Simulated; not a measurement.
**Li17Mg, Li50Mg3 defect cell: relaxing cell and atoms and relaxing the atoms**

Aim: for Li17Mg, Li50Mg3 defect cell, 5 runs in a chain (relaxing cell and atoms and relaxing the atoms).

Program: an electronic-structure code. Level of theory: DFT PBE, scalar-relativistic, plane waves, PAW. These are calculated values, not measurements.

## (1) The structure to begin with

It takes space group P1 (No. 1, triclinic). The conventional cell has a = 10.350 Å, b = 10.350 Å, c = 10.350 Å, α = 90.00°, β = 90.00°, γ = 90.00°. Li (site symmetry 1) has 7 Li at 2.99 Å and 1 Mg at 2.99 Å as nearest neighbours. Li (site symmetry 1) has 6 Li at 2.99 Å and 2 Mg at 2.99 Å as nearest neighbours. Around Mg (site symmetry 1) lie 7 Li at 2.99 Å and 1 Mg at 2.99 Å. Around Li (site symmetry 1) lie 8 Li at 2.99 Å. Only part of the 54 independent sites is listed.

Structure file:

```cif
data_structure
_symmetry_space_group_name_H-M 'P1'
_symmetry_Int_Tables_number 1
_cell_length_a 10.3500
_cell_length_b 10.3500
_cell_length_c 10.3500
_cell_angle_alpha 90.000
_cell_angle_beta 90.000
_cell_angle_gamma 90.000
_cell_volume 1108.72
loop_
_atom_site_label
_atom_site_type_symbol
_atom_site_symmetry_multiplicity
_atom_site_Wyckoff_symbol
_atom_site_fract_x
_atom_site_fract_y
_atom_site_fract_z
_atom_site_occupancy
Li1 Li 1 a 0.00000 0.00000 0.00000 1
Li2 Li 1 a 0.00000 0.00000 0.33333 1
Li3 Li 1 a 0.00000 0.00000 0.66667 1
Li4 Li 1 a 0.00000 0.33333 0.00000 1
Mg1 Mg 1 a 0.00000 0.33333 0.33333 1
Li5 Li 1 a 0.00000 0.33333 0.66667 1
Li6 Li 1 a 0.00000 0.66667 0.00000 1
Li7 Li 1 a 0.00000 0.66667 0.33333 1
Li8 Li 1 a 0.00000 0.66667 0.66667 1
Li9 Li 1 a 0.33333 0.00000 0.00000 1
Li10 Li 1 a 0.33333 0.00000 0.33333 1
Li11 Li 1 a 0.33333 0.00000 0.66667 1
Li12 Li 1 a 0.33333 0.33333 0.00000 1
Li13 Li 1 a 0.33333 0.33333 0.33333 1
Li14 Li 1 a 0.33333 0.33333 0.66667 1
Li15 Li 1 a 0.33333 0.66667 0.00000 1
Li16 Li 1 a 0.33333 0.66667 0.33333 1
Li17 Li 1 a 0.33333 0.66667 0.66667 1
Li18 Li 1 a 0.66667 0.00000 0.00000 1
Li19 Li 1 a 0.66667 0.00000 0.33333 1
Li20 Li 1 a 0.66667 0.00000 0.66667 1
Li21 Li 1 a 0.66667 0.33333 0.00000 1
Li22 Li 1 a 0.66667 0.33333 0.33333 1
Li23 Li 1 a 0.66667 0.33333 0.66667 1
Li24 Li 1 a 0.66667 0.66667 0.00000 1
Li25 Li 1 a 0.66667 0.66667 0.33333 1
Li26 Li 1 a 0.66667 0.66667 0.66667 1
Li27 Li 1 a 0.16667 0.16667 0.16667 1
Li28 Li 1 a 0.16667 0.16667 0.50000 1
Li29 Li 1 a 0.16667 0.16667 0.83333 1
Li30 Li 1 a 0.16667 0.50000 0.16667 1
Li31 Li 1 a 0.16667 0.50000 0.50000 1
Li32 Li 1 a 0.16667 0.50000 0.83333 1
Li33 Li 1 a 0.16667 0.83333 0.16667 1
Li34 Li 1 a 0.16667 0.83333 0.50000 1
Li35 Li 1 a 0.16667 0.83333 0.83333 1
Li36 Li 1 a 0.50000 0.16667 0.16667 1
Li37 Li 1 a 0.50000 0.16667 0.50000 1
Li38 Li 1 a 0.50000 0.16667 0.83333 1
Li39 Li 1 a 0.50000 0.50000 0.16667 1
Li40 Li 1 a 0.50000 0.50000 0.50000 1
Li41 Li 1 a 0.50000 0.50000 0.83333 1
Li42 Li 1 a 0.50000 0.83333 0.16667 1
Li43 Li 1 a 0.50000 0.83333 0.50000 1
Li44 Li 1 a 0.50000 0.83333 0.83333 1
Mg2 Mg 1 a 0.83333 0.16667 0.16667 1
Li45 Li 1 a 0.83333 0.16667 0.50000 1
Li46 Li 1 a 0.83333 0.16667 0.83333 1
Li47 Li 1 a 0.83333 0.50000 0.16667 1
Li48 Li 1 a 0.83333 0.50000 0.50000 1
Li49 Li 1 a 0.83333 0.50000 0.83333 1
Li50 Li 1 a 0.83333 0.83333 0.16667 1
Mg3 Mg 1 a 0.83333 0.83333 0.50000 1
Li51 Li 1 a 0.83333 0.83333 0.83333 1
```

## (2) Relaxing cell and atoms: Li17Mg, no spin

Contents of input.yaml:

```yaml
crystal:
  lattice:
    - [10.35, 0.0, 0.0]
    - [0.0, 10.35, 0.0]
    - [0.0, 0.0, 10.35]
  atoms:
    - { symbol: Li, position: [0.0, 0.0, 0.0] }
    - { symbol: Li, position: [0.0, 0.0, 0.3333333333] }
    - { symbol: Li, position: [0.0, 0.0, 0.6666666667] }
    - { symbol: Li, position: [0.0, 0.3333333333, 0.0] }
    - { symbol: Mg, position: [0.0, 0.3333333333, 0.3333333333] }
    - { symbol: Li, position: [0.0, 0.3333333333, 0.6666666667] }
    - { symbol: Li, position: [0.0, 0.6666666667, 0.0] }
    - { symbol: Li, position: [0.0, 0.6666666667, 0.3333333333] }
    - { symbol: Li, position: [0.0, 0.6666666667, 0.6666666667] }
    - { symbol: Li, position: [0.3333333333, 0.0, 0.0] }
    - { symbol: Li, position: [0.3333333333, 0.0, 0.3333333333] }
    - { symbol: Li, position: [0.3333333333, 0.0, 0.6666666667] }
    - { symbol: Li, position: [0.3333333333, 0.3333333333, 0.0] }
    - { symbol: Li, position: [0.3333333333, 0.3333333333, 0.3333333333] }
    - { symbol: Li, position: [0.3333333333, 0.3333333333, 0.6666666667] }
    - { symbol: Li, position: [0.3333333333, 0.6666666667, 0.0] }
    - { symbol: Li, position: [0.3333333333, 0.6666666667, 0.3333333333] }
    - { symbol: Li, position: [0.3333333333, 0.6666666667, 0.6666666667] }
    - { symbol: Li, position: [0.6666666667, 0.0, 0.0] }
    - { symbol: Li, position: [0.6666666667, 0.0, 0.3333333333] }
    - { symbol: Li, position: [0.6666666667, 0.0, 0.6666666667] }
    - { symbol: Li, position: [0.6666666667, 0.3333333333, 0.0] }
    - { symbol: Li, position: [0.6666666667, 0.3333333333, 0.3333333333] }
    - { symbol: Li, position: [0.6666666667, 0.3333333333, 0.6666666667] }
    - { symbol: Li, position: [0.6666666667, 0.6666666667, 0.0] }
    - { symbol: Li, position: [0.6666666667, 0.6666666667, 0.3333333333] }
    - { symbol: Li, position: [0.6666666667, 0.6666666667, 0.6666666667] }
    - { symbol: Li, position: [0.1666666667, 0.1666666667, 0.1666666667] }
    - { symbol: Li, position: [0.1666666667, 0.1666666667, 0.5] }
    - { symbol: Li, position: [0.1666666667, 0.1666666667, 0.8333333333] }
    - { symbol: Li, position: [0.1666666667, 0.5, 0.1666666667] }
    - { symbol: Li, position: [0.1666666667, 0.5, 0.5] }
    - { symbol: Li, position: [0.1666666667, 0.5, 0.8333333333] }
    - { symbol: Li, position: [0.1666666667, 0.8333333333, 0.1666666667] }
    - { symbol: Li, position: [0.1666666667, 0.8333333333, 0.5] }
    - { symbol: Li, position: [0.1666666667, 0.8333333333, 0.8333333333] }
    - { symbol: Li, position: [0.5, 0.1666666667, 0.1666666667] }
    - { symbol: Li, position: [0.5, 0.1666666667, 0.5] }
    - { symbol: Li, position: [0.5, 0.1666666667, 0.8333333333] }
    - { symbol: Li, position: [0.5, 0.5, 0.1666666667] }
    - { symbol: Li, position: [0.5, 0.5, 0.5] }
    - { symbol: Li, position: [0.5, 0.5, 0.8333333333] }
    - { symbol: Li, position: [0.5, 0.8333333333, 0.1666666667] }
    - { symbol: Li, position: [0.5, 0.8333333333, 0.5] }
    - { symbol: Li, position: [0.5, 0.8333333333, 0.8333333333] }
    - { symbol: Mg, position: [0.8333333333, 0.1666666667, 0.1666666667] }
    - { symbol: Li, position: [0.8333333333, 0.1666666667, 0.5] }
    - { symbol: Li, position: [0.8333333333, 0.1666666667, 0.8333333333] }
    - { symbol: Li, position: [0.8333333333, 0.5, 0.1666666667] }
    - { symbol: Li, position: [0.8333333333, 0.5, 0.5] }
    - { symbol: Li, position: [0.8333333333, 0.5, 0.8333333333] }
    - { symbol: Li, position: [0.8333333333, 0.8333333333, 0.1666666667] }
    - { symbol: Mg, position: [0.8333333333, 0.8333333333, 0.5] }
    - { symbol: Li, position: [0.8333333333, 0.8333333333, 0.8333333333] }
scf:
  occupations: { method: methfessel_paxton, width: 0.1 }
output:
  forces: true
  stress: true
  eigenvalues: true
  write_density: true
  write_potential: true
  elf: true
  volumetric_format: npy
hamiltonian:
  xc: pbe
kpoints:
  mp_grid: { grid: [4, 4, 4] }
relax:
  f_tol: 0.01
  adjacent_minimum: "off"
  cell: { stress_tol: 0.03, fix: [shape] }
```

On the command line:

```
$ dft run input.yaml --threads 4 --pin off --max-ram 14336MiB --backend cpu --events-out ev --progress --plain --runs-dir out
```

Standard output:

```text
Warning: RAYON_NUM_THREADS=4 ignored (pool sized by the plan → 4); use --threads N
Engine: dft, x86_64-unknown-linux-gnu
Pseudopotentials: kind: paw
Pseudopotential: Li, paw, valence charge 3, recommended cutoff 420 eV (normal), Li.paw
Pseudopotential: Mg, paw, valence charge 10, recommended cutoff 420 eV (normal), Mg.paw
Functional definition: PBE
  parameter kappa = 0.804
  parameter beta = 0.06672455060314922
  exchange = pbe_x(kappa = kappa, mu = beta*pi^2/3)
  correlation = pbe_c(beta = beta)
Crystal: 54 atoms, lattice volume = 1108.718 Å³
Basis set: ecut = 420 eV, 21823 PW (Γ), exchange–correlation on 144×144×144 points (8 copies of the dense FFT grid, shifted against one another)
Bands: 146, of which v1, the nominal top of the filled ones, is band 92 counted from 1 (91 counted from 0)
Symmetry: 1 space group operations
Space group: P1 (ITA 1), of the structure as read, at distance tolerance 1.0e-4 Å
k-points: 36 of 64 (time reversal used)
Non-local potential: Li, projectors of the file, l = 0: 3, l = 1: 2, l = 2: 1
Non-local potential: Mg, projectors of the file, l = 0: 3, l = 1: 2, l = 2: 1
PAW form: soft (Blöchl's): semilocal exchange-correlation on the pseudo side does not see the compensation charge
PAW one-centre angular grid: Li, 110 points (default); XC on 64 Gauss nodes
PAW one-centre angular grid: Mg, 110 points (default); XC on 64 Gauss nodes
Initial density: superposition of atomic densities (neutral atoms: chi_scale 0, normalization atom), corrected by the library's trained network
Initial wavefunctions: pseudopotential atomic-orbital guess
Functional: x = pbe(κ = 0.804, μ = 0.2195149727645171), c = pbe(β = 0.06672455060314922)
SCF iter   1: F=—  HF=-16210.717156 eV  |F-HF|=—  |Δ(HF+E_count)|=         —  Δρ=6.49e-4  dr2=5.76e-2  ethr=1.77e-3  ⟨swp⟩=11.0  Hψ=31656  notcnv=0  defer=552
preconditioner: auto → Kerker (q_TF=auto, 2.021 Å⁻¹)  [metal: Δε(μ)=0.000 eV  Ē_g=4.073 eV  σ=0.100 eV  W_gap=0.00  n_scr=170 (ndim 8)  ℏωp=8.4 eV  f_vac=0.000  D(μ)=32.89/eV (n_scr^D=250)]
SCF iter   2: F=—  HF=-16210.724428 eV  |F-HF|=—  |Δ(HF+E_count)|=   7.27e-3  S|Δr|=    0.00e0  Δρ=2.42e-4  dr2=3.79e-3  ethr=3.15e-5  ⟨swp⟩=1.1  Hψ=6053  notcnv=0  defer=622
SCF iter   3: F=—  HF=-16210.724061 eV  |F-HF|=—  |Δ(HF+E_count)|=   3.67e-4  S|Δr|=    0.00e0  Δρ=1.43e-4  dr2=1.37e-3  ethr=2.07e-6  ⟨swp⟩=2.0  Hψ=4353  notcnv=0  defer=622
SCF iter   4: F=—  HF=-16210.723877 eV  |F-HF|=—  |Δ(HF+E_count)|=   1.84e-4  S|Δr|=    0.00e0  Δρ=4.97e-5  dr2=3.11e-5  ethr=7.50e-7  ⟨swp⟩=2.0  Hψ=4931  notcnv=0  defer=622
SCF iter   5: F=—  HF=-16210.723178 eV  |F-HF|=—  |Δ(HF+E_count)|=   6.99e-4  S|Δr|=    0.00e0  Δρ=1.62e-5  dr2=1.07e-5  ethr=1.70e-8  ⟨swp⟩=2.0  Hψ=7163  notcnv=0  defer=622
SCF iter   6: F=—  HF=-16210.723176 eV  |F-HF|=—  |Δ(HF+E_count)|=   1.88e-6  S|Δr|=    0.00e0  Δρ=7.11e-6  dr2=3.24e-7  ethr=5.85e-9  ⟨swp⟩=2.0  Hψ=7133  notcnv=0  defer=622
SCF iter   7: F=-16210.723176 eV  HF=-16210.723176 eV  |F-HF|=9.96e-9  |Δ(HF+E_count)|=   3.04e-7  S|Δr|=    0.00e0  Δρ=6.79e-7  dr2=1.71e-8  ethr=5.46e-11  ⟨swp⟩=20.4  Hψ=43091  notcnv=0
SCF 1 converged in 7 iterations: F = -16210.723176 eV  dr2 = 1.71e-8
relax step   1: F+E_penalty+E_count = -16210.72317581 eV  Δ(F+E_penalty+E_count) = +0.000e0 eV  max|allowed force component| = 8.142e-2 eV/Å  Δτ_max = 0.0000 Å  P = -0.156 GPa  Ω = 1108.718 Å³  fix = [alpha, beta, gamma, b/a, c/a]  reactions: b/a -0.042, c/a +0.012 GPa; alpha -0.012, beta -0.021, gamma -0.016 GPa/rad  (7 SCF iters, dr2 threshold 1.00e-7 eV, accepted)
[... 13 lines left out ...]
relax step   2: F+E_penalty+E_count = -16210.76477743 eV  Δ(F+E_penalty+E_count) = -4.160e-2 eV  max|allowed force component| = 3.041e-2 eV/Å  Δτ_max = 0.0642 Å  P = -0.018 GPa  Ω = 1096.925 Å³  energy of the carried Pulay correction = +9.259e-5 eV  fix = [alpha, beta, gamma, b/a, c/a]  reactions: b/a -0.040, c/a +0.012 GPa; alpha -0.007, beta -0.020, gamma -0.011 GPa/rad  (6 SCF iters, dr2 threshold 4.14e-7 eV, accepted)
[... 34 lines left out ...]
[... 97 lines left out ...]
    - { symbol: Li, position: [0.00019056077324426513, 0.0025363930762725816, 0.6686123622326625] }
    - { symbol: Li, position: [0.00263512364709113, 0.3354553294445838, 0.0037210562472697528] }
    - { symbol: Mg, position: [0.0011123291886169673, 0.33580963307578415, 0.3375774456677288] }
    - { symbol: Li, position: [-0.0030273929453158883, 0.3318343680578006, 0.6596965330518634] }
    - { symbol: Li, position: [-0.0026995068175269025, 0.6684735569981014, 0.000626899768635986] }
    - { symbol: Li, position: [-0.0003557436172665718, 0.6592363498540255, 0.3302428411383958] }
    - { symbol: Li, position: [0.0024288542905286613, 0.6659352975025624, 0.668869695136267] }
    - { symbol: Li, position: [0.33389165724664654, 0.0016878070971182242, 0.0012257564581283607] }
    - { symbol: Li, position: [0.33393862796147167, -0.0003003809170288103, 0.33325549740433297] }
    - { symbol: Li, position: [0.3334108590224558, -0.002123171113504345, 0.6651436653896178] }
    - { symbol: Li, position: [0.33386797760636167, 0.33195564758833224, 0.0009371480580613275] }
    - { symbol: Li, position: [0.3269762383016205, 0.33165535402847746, 0.3314280066839333] }
    - { symbol: Li, position: [0.33392740092586304, 0.33389777808718274, 0.6678322023145048] }
    - { symbol: Li, position: [0.33331609314871774, 0.6662218522947901, -0.0005744716850488526] }
    - { symbol: Li, position: [0.3340421159010397, 0.6688363010114855, 0.3354638968401154] }
    - { symbol: Li, position: [0.3336483002421557, 0.6681689710686369, 0.6657572858901916] }
    - { symbol: Li, position: [0.6658199410832565, -0.003648912244950173, -0.002139213328616139] }
    - { symbol: Li, position: [0.6625702035533205, -0.0008609288573471473, 0.33328456147330615] }
    - { symbol: Li, position: [0.666453729548272, 0.002479399142117856, 0.6683707266515314] }
    - { symbol: Li, position: [0.6636536893252102, 0.33503661464181805, -0.002403974640469261] }
    - { symbol: Li, position: [0.6716633132540971, 0.3353539722168388, 0.33713542905890337] }
    - { symbol: Li, position: [0.669075803937991, 0.33200994797133504, 0.6659774402695803] }
    - { symbol: Li, position: [0.668992667003142, 0.6682268266008626, 0.0007245569860433841] }
    - { symbol: Li, position: [0.6663893147754257, 0.6658771383757516, 0.33000998388344377] }
    - { symbol: Li, position: [0.6645452282164683, 0.6652755081638565, 0.6681980313811726] }
    - { symbol: Li, position: [0.16304283530051814, 0.16489840183199067, 0.1643884017489512] }
    - { symbol: Li, position: [0.16931046908883565, 0.16552875623453486, 0.5026183347469986] }
    - { symbol: Li, position: [0.1661058502637589, 0.1681779068669819, 0.8328799022973716] }
    - { symbol: Li, position: [0.16895168819579126, 0.5020781123356026, 0.16514598290998952] }
    - { symbol: Li, position: [0.16912542414111775, 0.5015614630581294, 0.5022764707874666] }
    - { symbol: Li, position: [0.16605288137966764, 0.498808429237012, 0.8331303655577176] }
    - { symbol: Li, position: [0.16619394070104948, 0.8327952593696198, 0.16774098780298008] }
    - { symbol: Li, position: [0.16008770121679372, 0.8328884707778965, 0.4989275275905076] }
    - { symbol: Li, position: [0.16815095881090458, 0.8333952594768547, 0.8337357001395329] }
    - { symbol: Li, position: [0.5060466919348605, 0.16847967210327822, 0.1679671508351332] }
    - { symbol: Li, position: [0.49902495376639006, 0.1687539153616752, 0.499066898420342] }
    - { symbol: Li, position: [0.49896964064973576, 0.16602122613049397, 0.8327238341080705] }
    - { symbol: Li, position: [0.499192349309874, 0.49904948231192464, 0.1681760256797984] }
    - { symbol: Li, position: [0.4990201980821007, 0.4984277735822376, 0.49876593474937564] }
    - { symbol: Li, position: [0.4993868936127044, 0.5007210629182356, 0.8334864758639875] }
    - { symbol: Li, position: [0.498748437646592, 0.8325002292196942, 0.1653850680167168] }
    - { symbol: Li, position: [0.5057445541623327, 0.8330668489022095, 0.500765163464053] }
    - { symbol: Li, position: [0.49899349981352403, 0.832944499657222, 0.8335044522482927] }
    - { symbol: Mg, position: [0.8303207469320901, 0.16414721219831094, 0.16374055775383434] }
    - { symbol: Li, position: [0.8312830376754239, 0.15907910845467155, 0.4965598186845827] }
    - { symbol: Li, position: [0.8348431390453761, 0.16858831384895007, 0.8400829911513562] }
    - { symbol: Li, position: [0.8309744776114129, 0.4957013554233285, 0.1639271408785773] }
    - { symbol: Li, position: [0.8319139652942598, 0.5080565234782386, 0.5021959457211264] }
    - { symbol: Li, position: [0.8349465801483335, 0.49863554483427763, 0.8333680885516518] }
    - { symbol: Li, position: [0.8350330424850568, 0.8392290953807909, 0.1731511232271198] }
    - { symbol: Mg, position: [0.8349537607002274, 0.8331832425398608, 0.49881205433798687] }
    - { symbol: Li, position: [0.8329182952963043, 0.8326217627614054, 0.8266771676991568] }
```

Run time: 8.1 min. Hardware: 4 threads of Intel Xeon 6975P-C (Granite Rapids), shared host; peak memory 6 GiB.

Step by step:

| step | energy from step 1 (eV/cell) | largest force component (eV/Å) | pressure (GPa) | volume (Å³) |
| --- | --- | --- | --- | --- |
| 1 | 0.0000 | 0.0814 | -0.16 | 1108.72 |
| 2 | -0.0416 | 0.0304 | -0.02 | 1096.93 |
| 3 | -0.0459 | 0.0094 | 0.01 | 1094.41 |
| 4 | -0.0462 | 0.0019 | 0.00 | 1095.37 |
| 5 | -0.0461 | 0.0019 | 0.00 | 1095.37 |

Step 1 is the start. Step 5 repeats the geometry before it on a plane-wave basis chosen anew for that cell, so its energy need not be comparable with the rows above.

|  | before | after | change |
| --- | --- | --- | --- |
| a (Å) | 10.350 | 10.308 | -0.4 % |
| b (Å) | 10.350 | 10.308 | -0.4 % |
| c (Å) | 10.350 | 10.308 | -0.4 % |
| volume (Å³/atom) | 20.53 | 20.28 | -1.2 % |
| shortest distance (Å) | 2.988 | 2.909 | -2.7 % |
| space group (0.01 Å) | P1 | P1 | same |

Density in a lattice plane of the grid's cell (edges 10.31 and 10.31 Å, at 0.159 of the third edge), which holds Li and Mg.

Values in e/Å³, 12 rows by 12 columns:
```
 0.05  0.05  0.06  0.05  0.05  0.05  0.06  0.05  0.05  0.05  0.09  0.05
 0.05  0.07  7.27  0.06  0.05  0.06  8.00  0.06  0.05  0.06  6.94  0.07
 0.05  0.05  0.06  0.05  0.05  0.05  0.06  0.05  0.05  0.05  0.05  0.05
 0.05  0.05  0.05  0.05  0.05  0.05  0.05  0.05  0.05  0.05  0.05  0.05
 0.05  0.05  0.07  0.05  0.05  0.05  0.06  0.05  0.05  0.05  0.06  0.05
 0.06  0.06  7.98  0.07  0.05  0.06  8.25  0.06  0.05  0.07  8.25  0.06
 0.07  0.06  0.06  0.05  0.05  0.05  0.06  0.05  0.05  0.05  0.07  0.06
 0.07  0.07  0.06  0.05  0.05  0.05  0.05  0.05  0.06  0.07  0.07  0.08
 0.08  0.06  0.06  0.05  0.05  0.05  0.06  0.05  0.07  0.09  0.15  0.10
 0.07  0.08  7.44  0.06  0.05  0.06  7.51  0.08  0.08  0.20 25.42  0.19
 0.07  0.05  0.07  0.05  0.05  0.05  0.06  0.05  0.07  0.10  0.28  0.09
 0.06  0.05  0.05  0.05  0.05  0.05  0.05  0.05  0.06  0.07  0.08  0.07
```
Columns run along the first of these edges and rows up along the second, over one cell in 12 and 12 even steps from the bottom left corner. Atoms in the plane (fractional): Li at (0.16, 0.16), Li at (0.17, 0.50), Li at (0.17, 0.83), Li at (0.51, 0.17), Li at (0.50, 0.50), Li at (0.50, 0.83), Mg at (0.83, 0.16), Li at (0.83, 0.50), Li at (0.83, 0.84).

ELF in the same plane.

Ten even steps from ' ' (0.02) to '@' (0.99):
```
****++==--==********++==--==++++++++++--::--++++
**++..      ..++**++..      ..++**++..  ..  ..++
**==  **@@++  ==**==  **@@**  ==**==  **@@**  ==
**++  --%%--  ==**==  ==%%--  ++**++  ..##::  ++
****--      --******--      --******==      ==**
******++++++**********++++++************++******
************************************************
****==..  ..==******++::..::++******==::..::==++
**++  ..++..  ++**++    ==    ++**++    --  ..++
**==  **@@%%  ==**==  ##@@##  ==**==  %%@@**  ==
**++..  --    ++**++  ..==    ++**==  ..++..  ++
****++::..::==******==..  ..==****++==..  ..==++
********++++********************++****++++++****
****++++++++**********++++++++********++++++****
**++--      --++****--      ::++****--      --**
**==  --%%::  ++**++  ::%%++  ==**==  ------  ++
**==  ##@@++  ==**++  ==@@##  ==**==  ==::--  ==
**++..      ..++****::      ..++****  ..::  ..++
**++++--::==++********==----++++******--::--****
++++**************************++++**************
```
Columns run along the first of these edges and rows up along the second, over one cell in 24 and 20 even steps from the bottom left corner. Atoms in the plane (fractional): Li at (0.16, 0.16), Li at (0.17, 0.50), Li at (0.17, 0.83), Li at (0.51, 0.17), Li at (0.50, 0.50), Li at (0.50, 0.83), Mg at (0.83, 0.16), Li at (0.83, 0.50), Li at (0.83, 0.84).

Both are smooth fields of the valence electrons: close to the nuclei they are not physical.

Maxima of ELF outside the ion cores: 0.69 between the atoms, 1.7 Å from Li; 0.68 beside Mg, off the lines to its neighbours, 1.7 Å from Mg.

(Part 1 of 4 ends here.)
